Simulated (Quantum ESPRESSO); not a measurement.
A calculation with Quantum ESPRESSO 7.5 of BeRu (native input, structure typed inline):

Contents of pw.in:

```
&CONTROL
  calculation = 'scf'
  prefix = 'pwscf'
  outdir = './tmp'
  pseudo_dir = './pseudo'
  tprnfor = .true.
  tstress = .true.
  disk_io = 'nowf'
/
&SYSTEM
  ibrav = 0
  nat = 2
  ntyp = 2
  ecutwfc = 60
  ecutrho = 440
  nbnd = 16
  occupations = 'smearing'
  smearing = 'fd'
  degauss = 0.00367493
/
&ELECTRONS
  conv_thr = 4d-10
  electron_maxstep = 120
  mixing_beta = 0.5
/
ATOMIC_SPECIES
Be     9.0122 be_pbe_v1.4.uspp.F.UPF
Ru   101.0700 Ru_ONCV_PBE-1.0.oncvpsp.upf
CELL_PARAMETERS angstrom
   2.2883455500    0.0000000000    0.0000000000
   0.0000000000    2.2883455500    0.0000000000
   0.0000000000    0.0000000000    3.7829166300
ATOMIC_POSITIONS crystal
Be     0.5000000000    0.5000000000    0.0000000000
Ru     0.5000000000    0.5000000000    0.5000000000
K_POINTS automatic
11 11 7 0 0 0
```

Potentials or basis: SSSP 1.3 efficiency PBE.

The run is started by

```console
$ OMP_NUM_THREADS=1 pw.x -in pw.in > pw.out
```

The cell was built by a generator and needn't be a form met in nature.

Write the same calculation in another form: ASE script, Cartesian positions.

As run:

run.py

```python
import numpy as np
from ase.calculators.espresso import Espresso, EspressoProfile
from ase.io import read

atoms = read('BeRu.xyz')

input_data = {
    'control': {'calculation': 'scf', 'prefix': 'pwscf', 'outdir': './tmp', 'tprnfor': True, 'tstress': True, 'disk_io': 'nowf'},
    'system': {'ecutwfc': 60.0, 'ecutrho': 440.0, 'nbnd': 16, 'occupations': 'smearing', 'smearing': 'fd', 'degauss': 0.00367493},
    'electrons': {'conv_thr': 4e-10, 'electron_maxstep': 120, 'mixing_beta': 0.5},
}
pseudopotentials = {'Be': 'be_pbe_v1.4.uspp.F.UPF', 'Ru': 'Ru_ONCV_PBE-1.0.oncvpsp.upf'}
profile = EspressoProfile(command='pw.x', pseudo_dir='pseudo')
dft = Espresso(profile=profile, input_data=input_data, pseudopotentials=pseudopotentials, kpts=(11, 11, 7), koffset=(0, 0, 0))
atoms.calc = dft

print(f'energy {atoms.get_potential_energy():.8f} eV')
print('forces (eV/A)')
print(np.round(atoms.get_forces(), 6))
print('stress (eV/A^3, Voigt)')
print(np.round(atoms.get_stress(), 8))
print(f'Fermi level {dft.get_fermi_level():.4f} eV')
```

The input BeRu.xyz:

```xyz
2
Lattice="2.2883455500 0.0000000000 0.0000000000 0.0000000000 2.2883455500 0.0000000000 0.0000000000 0.0000000000 3.7829166300" Properties=species:S:1:pos:R:3 pbc="T T T"
Be     1.1441727750      1.1441727750      0.0000000000
Ru     1.1441727750      1.1441727750      1.8914583150
```

Potentials or basis: SSSP 1.3 efficiency PBE.

The run is started by

```console
$ OMP_NUM_THREADS=1 python run.py
```

Both were run:

|  | native input, structure typed inline | ASE script, Cartesian positions |
| --- | --- | --- |
| Pressure | 95.0 GPa | 95.0 GPa |
| Band gap on the k mesh | none (metal or under the smearing width) | none (metal or under the smearing width) |

Keys that steer only the numerical path or the files written may differ.

Caveat: the pressure on the cell as given is tens of GPa.

Of two timed runs behind this (PBE single point; inputs of 2 atoms), the shorter took 13 s of wall time and the longer 14 s, on one thread of Intel Xeon Platinum 8488C (Sapphire Rapids). The hosts were shared with other jobs.
